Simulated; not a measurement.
**BH2O3 with multiplicity 2: molecular dynamics**

Purpose: to follow the molecule's vibrations and see whether its bonds hold. The start is relaxed first. Runs: 100 steps of 0.25 fs at constant energy, with velocities drawn for 700 K; 100 steps of 2.5 fs at constant energy (fourth-order Milne integrator), with velocities drawn for 700 K; 100 steps of 0.5 fs at constant energy, with velocities drawn for 1500 K. SMILES of the start: [O]B(O)O.

All numbers below are computed with an electronic-structure code (UKS PBE0/6-31G).

### 1 The starting structure

Bond lengths: O1–B2 1.473 Å, B2–O3 1.430 Å, B2–O4 1.449 Å, O3–H5 1.022 Å, O4–H6 1.044 Å. Angles: O1–B2–O3 118.0°, O1–B2–O4 124.7°, O3–B2–O4 117.2°, B2–O3–H5 105.2°, B2–O4–H6 103.5°.

As a file:

```xyz
6

O    -0.8128   -1.5730    0.0362
B    -0.1508   -0.2577    0.0002
O     0.9941   -0.0594    0.8336
O    -0.5330    0.8349   -0.8722
H     1.7919   -0.3621    0.2709
H    -1.2473    1.3533   -0.3150
```

### 2 Relaxing the start

Contents of input.yaml:

```yaml
crystal:
  periodic: [false, false, false]
  atoms:
    - { symbol: O, position_ang: [-0.8128, -1.573, 0.0362] }
    - { symbol: B, position_ang: [-0.1508, -0.2577, 0.0002] }
    - { symbol: O, position_ang: [0.9941, -0.0594, 0.8336] }
    - { symbol: O, position_ang: [-0.533, 0.8349, -0.8722] }
    - { symbol: H, position_ang: [1.7919, -0.3621, 0.2709] }
    - { symbol: H, position_ang: [-1.2473, 1.3533, -0.315] }
magnetization:
  spin_polarized: true
  initial_magnetization: 1
basis:
  gaussian: { orbitals: "6-31G" }
hamiltonian:
  xc: pbe0
relax:
  f_tol: 0.02
  max_steps: 40
output:
  orbitals: {}
```

The run is started by

```sh
dft run input.yaml --threads 1 --pin off --max-ram 2048MiB --backend cpu --events-out ev --progress --plain --runs-dir out
```

Standard output (excerpt; [...] marks lines left out):

```text
Warning: RAYON_NUM_THREADS=1 ignored (pool sized by the plan → 1); use --threads N
[...]
Functional definition: PBE0
[...]
472 factors; integrals over basis functions are off by at most 1.5e-4 eV
[...]
mean field -6840.71697204 eV, -251.3917119181 hartree, gradient 2.1e-5 eV, S^2 0.754177; 2 other end points of the search recorded, 0 dependent functions left out
[...]
reference -6840.71698575 eV, -251.3917124219 hartree; 16, 15 occupied and 24, 25 virtual orbitals, 472 factors
relax step   1: F+E_penalty+E_count = -6840.71697204 eV  Δ(F+E_penalty+E_count) = +0.000e0 eV  max|allowed force component| = 2.784e0 eV/Å  Δτ_max = 0.0000 Å  (47 SCF iters, accepted)
[...]
relax step   4: F+E_penalty+E_count = -6841.46567723 eV  Δ(F+E_penalty+E_count) = -3.635e-2 eV  max|allowed force component| = 3.566e-1 eV/Å  Δτ_max = 0.0616 Å  (44 SCF iters, accepted)
[...]
relax step   7: F+E_penalty+E_count = -6841.63536072 eV  Δ(F+E_penalty+E_count) = -4.645e-2 eV  max|allowed force component| = 3.747e-1 eV/Å  Δτ_max = 0.0975 Å  (43 SCF iters, accepted)
[...]
relax step  10: F+E_penalty+E_count = -6841.93538576 eV  Δ(F+E_penalty+E_count) = -4.914e-2 eV  max|allowed force component| = 8.201e-1 eV/Å  Δτ_max = 0.2000 Å  (56 SCF iters, accepted)
[...]
relax step  11: F+E_penalty+E_count = -6841.95546044 eV  Δ(F+E_penalty+E_count) = -2.007e-2 eV  max|allowed force component| = 4.225e-2 eV/Å  Δτ_max = 0.0407 Å  (53 SCF iters, accepted)
[...]
relax step  12: F+E_penalty+E_count = -6841.95576062 eV  Δ(F+E_penalty+E_count) = -3.002e-4 eV  max|allowed force component| = 1.845e-2 eV/Å  Δτ_max = 0.0089 Å  (49 SCF iters, accepted)
472 factors; integrals over basis functions are off by at most 1.7e-4 eV
[...]
mean field -6841.95576062 eV, -251.4372365584 hartree, gradient 1.2e-5 eV, S^2 0.752515; 3 other end points of the search recorded, 0 dependent functions left out
[...]
reference -6841.95577339 eV, -251.4372370278 hartree; 16, 15 occupied and 24, 25 virtual orbitals, 472 factors
Total energy: -6841.95577339 eV, -251.4372370278 hartree
Atom 0 at    -1.092550    -1.295441     0.110812 Å, force     0.005789     0.002206    -0.000177 eV/Å
Atom 1 at    -0.098485    -0.316000     0.059433 Å, force     0.009574    -0.018450     0.009875 eV/Å
Atom 2 at     1.167186    -0.614167     0.472239 Å, force    -0.003784     0.000946    -0.000732 eV/Å
Atom 3 at    -0.432094     0.939510    -0.413230 Å, force     0.004266     0.008919    -0.001275 eV/Å
Atom 4 at     1.833279     0.087592     0.425590 Å, force    -0.000769    -0.003000    -0.000405 eV/Å
Atom 5 at    -1.335236     1.134506    -0.701145 Å, force    -0.015077     0.009379    -0.007286 eV/Å
Dipole moment:    -0.009195     0.504231    -0.157095 e Å
```

Wall time 26 s (1 thread of an Arm CPU, shared host); peak memory 0.12 GiB.

Step by step:

| step | energy from step 1 (eV) | largest force component (eV/Å) |
| --- | --- | --- |
| 1 | 0.0000 | 2.7843 |
| 2 | -0.4205 | 1.7617 |
| 3 | -0.7124 | 0.6269 |
| 4 | -0.7487 | 0.3566 |
| 5 | -0.7702 | 2.1224 |
| 6 | -0.8719 | 0.5677 |
| 7 | -0.9184 | 0.3747 |
| 8 | -1.0129 | 0.8713 |
| 9 | -1.1693 | 0.3633 |
| 10 | -1.2184 | 0.8201 |
| 11 | -1.2385 | 0.0422 |
| 12 | -1.2388 | 0.0185 |

Step 1 is the start.

After: Bond lengths: O1–B2 1.396 Å, B2–O3 1.364 Å, B2–O4 1.382 Å, O3–H5 0.969 Å, O4–H6 0.968 Å. Angles: O1–B2–O3 119.7°, O1–B2–O4 118.5°, O3–B2–O4 121.7°, B2–O3–H5 117.7°, B2–O4–H6 120.7°.

### 3 Run 1

100 steps of 0.25 fs at constant energy, with velocities drawn for 700 K, from the relaxed start.

Contents of input.yaml:

```yaml
crystal:
  periodic: [false, false, false]
  atoms:
    - { symbol: O, position_ang: [-1.09255, -1.295441, 0.110812] }
    - { symbol: B, position_ang: [-0.098485, -0.316, 0.059433] }
    - { symbol: O, position_ang: [1.167186, -0.614167, 0.472239] }
    - { symbol: O, position_ang: [-0.432094, 0.93951, -0.41323] }
    - { symbol: H, position_ang: [1.833279, 0.087592, 0.42559] }
    - { symbol: H, position_ang: [-1.335236, 1.134506, -0.701145] }
magnetization:
  spin_polarized: true
  initial_magnetization: 1
basis:
  gaussian: { orbitals: "6-31G" }
hamiltonian:
  xc: pbe0
md:
  timestep: 0.25
  n_steps: 100
  ensemble: nve
  temperature: 700.0
  initial_velocities: maxwell_boltzmann
  seed: 310934
```

The run is started by

```sh
dft run input.yaml --threads 1 --pin off --max-ram 2048MiB --backend cpu --events-out ev --progress --plain --runs-dir out
```

Standard output (excerpt; [...] marks lines left out):

```text
Warning: RAYON_NUM_THREADS=1 ignored (pool sized by the plan → 1); use --threads N
[...]
Functional definition: PBE0
[...]
472 factors; integrals over basis functions are off by at most 1.7e-4 eV
[...]
mean field -6841.95575829 eV, -251.4372364731 hartree, gradient 2.3e-6 eV, S^2 0.752515; 2 other end points of the search recorded, 0 dependent functions left out
[...]
reference -6841.95577121 eV, -251.4372369479 hartree; 16, 15 occupied and 24, 25 virtual orbitals, 472 factors
md step     0: t =     0.00 fs  T =   700.0 K  F+E_penalty+E_count = -6841.95575829 eV  E_kin = 0.361928 eV  conserved = -6841.59383030 eV  (94 SCF iters)
[...]
md step    12: t =     3.00 fs  T =   445.3 K  F+E_penalty+E_count = -6841.82370461 eV  E_kin = 0.230238 eV  conserved = -6841.59346693 eV  (47 SCF iters)
[...]
md step    24: t =     6.00 fs  T =   211.4 K  F+E_penalty+E_count = -6841.70273866 eV  E_kin = 0.109295 eV  conserved = -6841.59344402 eV  (48 SCF iters)
[...]
md step    36: t =     9.00 fs  T =   260.2 K  F+E_penalty+E_count = -6841.72825939 eV  E_kin = 0.134546 eV  conserved = -6841.59371291 eV  (35 SCF iters)
[...]
md step    48: t =    12.00 fs  T =   259.0 K  F+E_penalty+E_count = -6841.72739451 eV  E_kin = 0.133894 eV  conserved = -6841.59350095 eV  (39 SCF iters)
md step    49: t =    12.25 fs  T =   271.4 K  F+E_penalty+E_count = -6841.73386918 eV  E_kin = 0.140330 eV  conserved = -6841.59353950 eV  (39 SCF iters)
```

### 4 The output, continued: dynamics from the start

The log, continued (excerpt; [...] marks lines left out):

```text
md step    50: t =    12.50 fs  T =   284.3 K  F+E_penalty+E_count = -6841.74056082 eV  E_kin = 0.146977 eV  conserved = -6841.59358404 eV  (38 SCF iters)
[...]
md step    62: t =    15.50 fs  T =   232.4 K  F+E_penalty+E_count = -6841.71346350 eV  E_kin = 0.120158 eV  conserved = -6841.59330555 eV  (38 SCF iters)
[...]
md step    74: t =    18.50 fs  T =   467.8 K  F+E_penalty+E_count = -6841.83552393 eV  E_kin = 0.241873 eV  conserved = -6841.59365121 eV  (50 SCF iters)
[...]
md step    86: t =    21.50 fs  T =   540.7 K  F+E_penalty+E_count = -6841.87323386 eV  E_kin = 0.279545 eV  conserved = -6841.59368912 eV  (50 SCF iters)
[...]
md step    98: t =    24.50 fs  T =   244.6 K  F+E_penalty+E_count = -6841.71983209 eV  E_kin = 0.126484 eV  conserved = -6841.59334767 eV  (47 SCF iters)
[...]
md step    99: t =    24.75 fs  T =   223.1 K  F+E_penalty+E_count = -6841.70873282 eV  E_kin = 0.115373 eV  conserved = -6841.59335964 eV  (47 SCF iters)
[...]
md step   100: t =    25.00 fs  T =   208.2 K  F+E_penalty+E_count = -6841.70106585 eV  E_kin = 0.107662 eV  conserved = -6841.59340338 eV  (62 SCF iters)
Total energy: -6841.70107872 eV, -251.4278771714 hartree
Atom 0 at    -1.133101    -1.302154     0.090597 Å, force     0.554819     0.385775     0.195687 eV/Å
Atom 1 at    -0.118999    -0.326229     0.078872 Å, force     2.592299     0.216176     0.235938 eV/Å
Atom 2 at     1.216305    -0.596188     0.491423 Å, force    -3.725246    -1.549556     0.017706 eV/Å
Atom 3 at    -0.429047     0.953793    -0.419324 Å, force    -0.727793    -1.297570     0.356490 eV/Å
Atom 4 at     1.916375    -0.024928     0.263290 Å, force     1.299716     1.463257    -0.504832 eV/Å
Atom 5 at    -1.382683     0.951224    -0.634238 Å, force     0.006204     0.781918    -0.300989 eV/Å
Dipole moment:    -0.027601     0.356242    -0.195165 e Å
```

It took 3.3 min on 1 thread of an Arm CPU, shared host; peak memory 0.2 GiB.

### 5 Frames and traces

One step in 8; energies are changes from step 0:

| time (fs) | T (K) | potential energy change (meV/atom) | total energy change (meV/atom) |
| --- | --- | --- | --- |
| 0.0 | 700 | 0.0 | 0.00 |
| 2.0 | 529 | 14.8 | 0.06 |
| 4.0 | 399 | 26.0 | 0.04 |
| 6.0 | 211 | 42.2 | 0.06 |
| 8.0 | 207 | 42.5 | 0.04 |
| 10.0 | 250 | 38.8 | 0.04 |
| 12.0 | 259 | 38.1 | 0.05 |
| 14.0 | 301 | 34.4 | 0.02 |
| 16.0 | 254 | 38.6 | 0.08 |
| 18.0 | 452 | 21.4 | 0.02 |
| 20.0 | 483 | 18.7 | 0.06 |
| 22.0 | 543 | 13.5 | 0.01 |
| 24.0 | 308 | 33.9 | 0.07 |
| 25.0 | 208 | 42.4 | 0.07 |

time (fs), T (K) and a bar:
```
      0.0        700 ##############################
      1.0        642 ###########################
      2.2        503 ###################
      3.2        432 ###############
      4.2        386 ############
      5.5        271 ######
      6.5        167 
      7.5        171 
      8.8        253 #####
      9.8        257 #####
     10.8        234 ####
     12.0        259 #####
     13.0        306 ########
     14.2        288 #######
     15.2        234 ####
     16.2        276 ######
     17.5        417 ##############
     18.5        468 #################
     19.5        475 #################
     20.8        511 ###################
     21.8        545 #####################
     22.8        495 ##################
     24.0        308 ########
     25.0        208 ##
```

### 6 Snapshots as a file

Positions (Å) and forces (eV/Å):

```xyz
6
time_fs=3.0 T=445 dE=0.1321
O    -1.077   -1.272    0.104   -1.353   -1.395    0.122
B    -0.126   -0.321    0.059    2.362    0.346    0.436
O     1.169   -0.613    0.477    0.592    1.174   -0.375
O    -0.436    0.912   -0.406   -0.299    1.357   -0.474
H     1.874    0.103    0.359   -1.435   -1.205    0.186
H    -1.304    1.219   -0.710    0.133   -0.277    0.105
6
time_fs=6.2 T=186 dE=0.2661
O    -1.067   -1.255    0.098   -2.228   -2.345    0.214
B    -0.135   -0.323    0.063    3.400    0.406    0.663
O     1.172   -0.607    0.480   -2.374   -1.331    0.048
O    -0.442    0.890   -0.402    0.006    2.175   -0.648
H     1.820    0.040    0.298    1.378    1.433   -0.318
H    -1.261    1.285   -0.711   -0.183   -0.338    0.041
6
time_fs=9.5 T=261 dE=0.2271
O    -1.072   -1.252    0.092   -1.700   -1.874    0.243
B    -0.114   -0.322    0.072    1.598    0.104    0.288
O     1.165   -0.605    0.483    0.644    0.556   -0.372
O    -0.447    0.881   -0.401    0.524    2.103   -0.517
H     1.845    0.063    0.219   -0.588   -0.579    0.391
H    -1.237    1.318   -0.708   -0.477   -0.311   -0.033
6
time_fs=12.5 T=284 dE=0.2152
O    -1.085   -1.260    0.089   -0.527   -0.786    0.259
B    -0.082   -0.320    0.083   -1.482   -0.209   -0.386
O     1.160   -0.603    0.484    2.321    0.727   -0.278
O    -0.450    0.885   -0.403    0.567    1.726   -0.390
H     1.843    0.060    0.173   -0.742   -0.888    0.674
H    -1.252    1.318   -0.707   -0.138   -0.571    0.120
6
time_fs=15.5 T=232 dE=0.2423
O    -1.101   -1.272    0.087    0.411    0.064    0.279
B    -0.061   -0.320    0.091   -3.450   -0.296   -0.832
O     1.166   -0.597    0.485    0.358   -1.557    0.874
O    -0.449    0.898   -0.407    0.959    0.839   -0.009
H     1.804    0.004    0.173    1.967    1.421   -0.372
H    -1.283    1.272   -0.697   -0.246   -0.470    0.060
6
time_fs=18.8 T=471 dE=0.1188
O    -1.117   -1.285    0.087    0.776    0.436    0.279
B    -0.067   -0.322    0.092   -2.481   -0.069   -0.805
O     1.178   -0.598    0.488    2.033    0.523   -0.326
O    -0.443    0.917   -0.412    0.421    0.196    0.112
H     1.886    0.026    0.164   -0.843   -0.757    0.662
H    -1.337    1.177   -0.679    0.094   -0.329    0.077
6
time_fs=22.0 T=543 dE=0.0813
O    -1.127   -1.295    0.088    0.701    0.455    0.244
B    -0.096   -0.324    0.086    0.417    0.050   -0.235
O     1.199   -0.597    0.491   -0.425    0.088   -0.430
O    -0.434    0.938   -0.416   -0.612   -0.541    0.149
H     1.920    0.004    0.205   -0.578   -0.223    0.275
H    -1.380    1.052   -0.655    0.498    0.171   -0.003
6
time_fs=25.0 T=208 dE=0.2547
O    -1.133   -1.302    0.091    0.555    0.386    0.196
B    -0.119   -0.326    0.079    2.592    0.216    0.236
O     1.216   -0.596    0.491   -3.725   -1.550    0.018
O    -0.429    0.954   -0.419   -0.728   -1.298    0.356
H     1.916   -0.025    0.263    1.300    1.463   -0.505
H    -1.383    0.951   -0.634    0.006    0.782   -0.301
```

Reading of run 1. The temperature starts at 700 K and averages 383 K in the second half, where it ranges from 208 to 545 K. About half is expected from a start at a minimum: kinetic energy passes into potential energy until both shares match. The total energy strays from its start by at most 0.09 meV/atom, 0.3 % of the mean kinetic energy, which is good for a step of 0.25 fs. The bonds all hold.

### 7 Run 2

100 steps of 2.5 fs at constant energy (fourth-order milne integrator), with velocities drawn for 700 K, starting from the last frame of an earlier run, with new velocities.

Contents of input.yaml:

```yaml
crystal:
  periodic: [false, false, false]
  atoms:
    - { symbol: O, position_ang: [-1.133101, -1.302154, 0.090597] }
    - { symbol: B, position_ang: [-0.118999, -0.326229, 0.078872] }
    - { symbol: O, position_ang: [1.216305, -0.596188, 0.491423] }
    - { symbol: O, position_ang: [-0.429047, 0.953793, -0.419324] }
    - { symbol: H, position_ang: [1.916375, -0.024928, 0.26329] }
    - { symbol: H, position_ang: [-1.382683, 0.951224, -0.634238] }
magnetization:
  spin_polarized: true
  initial_magnetization: 1
basis:
  gaussian: { orbitals: "6-31G" }
hamiltonian:
  xc: pbe0
md:
  timestep: 2.5
  n_steps: 100
  ensemble: nve_milne
  temperature: 700.0
  initial_velocities: maxwell_boltzmann
  seed: 440739
```

The run is started by

```sh
dft run input.yaml --threads 1 --pin off --max-ram 2048MiB --backend cpu --events-out ev --progress --plain --runs-dir out
```

Standard output (excerpt; [...] marks lines left out):

```text
Warning: RAYON_NUM_THREADS=1 ignored (pool sized by the plan → 1); use --threads N
[...]
Functional definition: PBE0
[...]
474 factors; integrals over basis functions are off by at most 1.7e-4 eV
[...]
mean field -6841.70102577 eV, -251.4278752255 hartree, gradient 6.3e-6 eV, S^2 0.752726; 2 other end points of the search recorded, 0 dependent functions left out
[...]
reference -6841.70103834 eV, -251.4278756876 hartree; 16, 15 occupied and 24, 25 virtual orbitals, 474 factors
md step     0: t =     0.00 fs  T =   700.0 K  F+E_penalty+E_count = -6841.70102577 eV  E_kin = 0.361928 eV  conserved = -6841.33909777 eV  (67 SCF iters)
[...]
md step    12: t =    30.00 fs  T = 15661.9 K  F+E_penalty+E_count = -6831.46676413 eV  E_kin = 8.097808 eV  conserved = -6823.36895566 eV  (91 SCF iters)
[...]
md step    24: t =    60.00 fs  T = 16443.2 K  F+E_penalty+E_count = -6831.35930335 eV  E_kin = 8.501789 eV  conserved = -6822.84082285 eV  (167 SCF iters)
[...]
md step    36: t =    90.00 fs  T = 18597.5 K  F+E_penalty+E_count = -6831.65291551 eV  E_kin = 9.615657 eV  conserved = -6822.02156279 eV  (213 SCF iters)
[...]
md step    48: t =   120.00 fs  T = 17086.7 K  F+E_penalty+E_count = -6831.47943869 eV  E_kin = 8.834504 eV  conserved = -6822.63999277 eV  (147 SCF iters)
md step    49: t =   122.50 fs  T = 91875.9 K  F+E_penalty+E_count = -6831.22861256 eV  E_kin = 47.503515 eV  conserved = -6783.72015505 eV  (211 SCF iters)
md step    50: t =   125.00 fs  T = 122203.6 K  F+E_penalty+E_count = -6831.08287166 eV  E_kin = 63.184138 eV  conserved = -6767.89379185 eV  (211 SCF iters)
```

### 8 The output, continued: dynamics from the last frame of an earlier run

Output, continued (excerpt; [...] marks lines left out):

```text
md step    51: t =   127.50 fs  T = 18140.2 K  F+E_penalty+E_count = -6831.37609375 eV  E_kin = 9.379198 eV  conserved = -6821.99195362 eV  (219 SCF iters)
[...]
md step    63: t =   157.50 fs  T = 18801.9 K  F+E_penalty+E_count = -6831.81673782 eV  E_kin = 9.721351 eV  conserved = -6822.08594652 eV  (242 SCF iters)
[...]
md step    75: t =   187.50 fs  T = 19444.0 K  F+E_penalty+E_count = -6831.47486992 eV  E_kin = 10.053327 eV  conserved = -6821.42503672 eV  (180 SCF iters)
[...]
md step    87: t =   217.50 fs  T = 19129.7 K  F+E_penalty+E_count = -6831.17319455 eV  E_kin = 9.890817 eV  conserved = -6821.28512347 eV  (278 SCF iters)
[...]
md step    99: t =   247.50 fs  T = 19858.9 K  F+E_penalty+E_count = -6831.61412536 eV  E_kin = 10.267854 eV  conserved = -6821.28590277 eV  (213 SCF iters)
[...]
md step   100: t =   250.00 fs  T = 90543.0 K  F+E_penalty+E_count = -6831.49202040 eV  E_kin = 46.814339 eV  conserved = -6784.55743400 eV  (1219 SCF iters)
Total energy: -6831.49205925 eV, -251.0527026260 hartree
Atom 0 at     0.729785    -2.017142     2.071095 Å, force    -1.642913     0.742007    -0.691828 eV/Å
Atom 1 at    -0.638306    -2.042347     1.657221 Å, force    -0.501944     1.710833    -0.450808 eV/Å
Atom 2 at    -1.793147    -1.213437     1.134001 Å, force     2.776430    -0.919039     1.003318 eV/Å
Atom 3 at    -1.250985    -3.239569     1.748850 Å, force    -0.631573    -1.533801     0.139318 eV/Å
Atom 4 at   120.279609    91.794073   -83.516650 Å, force     0.000000    -0.000000    -0.000000 eV/Å
Atom 5 at   -82.932631    15.238674    -9.827676 Å, force    -0.000000     0.000000     0.000000 eV/Å
Dipole moment:     0.129986     0.116389     0.006218 e Å
```

It took 7.8 min on 1 thread of an Arm CPU, shared host; peak memory 0.2 GiB.

### 9 The trajectory

The trajectory, every 8 steps (energies from step 0):

| time (fs) | T (K) | potential energy change (meV/atom) | total energy change (meV/atom) |
| --- | --- | --- | --- |
| 0.0 | 700 | 0.0 | 0.00 |
| 20.0 | 124612 | 1714.0 | 12391.90 |
| 40.0 | 91763 | 1785.8 | 9635.61 |
| 60.0 | 16443 | 1723.6 | 3083.05 |
| 80.0 | 122983 | 1776.8 | 12316.92 |
| 100.0 | 92541 | 1661.3 | 9576.79 |
| 120.0 | 17087 | 1703.6 | 3116.52 |
| 140.0 | 122958 | 1640.6 | 12176.60 |
| 160.0 | 92150 | 1705.1 | 9587.24 |
| 180.0 | 20140 | 1679.1 | 3353.76 |
| 200.0 | 122971 | 1661.4 | 12197.43 |
| 220.0 | 90067 | 1748.1 | 9448.67 |
| 240.0 | 19421 | 1716.2 | 3338.70 |
| 250.0 | 90543 | 1701.5 | 9463.61 |

time (fs), T (K) and a bar:
```
      0.0        700 
     10.0       1443 
     22.5      15897 ####
     32.5      92269 ######################
     42.5     123234 ##############################
     55.0      92952 ######################
     65.0     124207 ##############################
     75.0      15854 ####
     87.5     122770 ##############################
     97.5      19061 ####
    107.5      93490 #######################
    120.0      17087 ####
    130.0      91232 ######################
    142.5      20518 #####
    152.5      93130 ######################
    162.5     121979 #############################
    175.0      90397 ######################
    185.0     122989 ##############################
    195.0      19877 #####
    207.5     122175 ##############################
    217.5      19130 ####
    227.5      90778 ######################
    240.0      19421 #####
    250.0      90543 ######################
```

Bonds that form or break, judged by distance (formed within 1.15 times the sum of covalent radii and held on average over 10 fs, broken when stretched by half; pairs already stretched at the start don't count as bonds):

| time (fs) | bond | event |
| --- | --- | --- |
| 12.5 | O3–H5 | breaks |
| 12.5 | O4–H6 | breaks |

Reading of run 2. The run blows up, reaching 185366 K, so it describes no real motion.

(Part 1 of 2 ends here.)
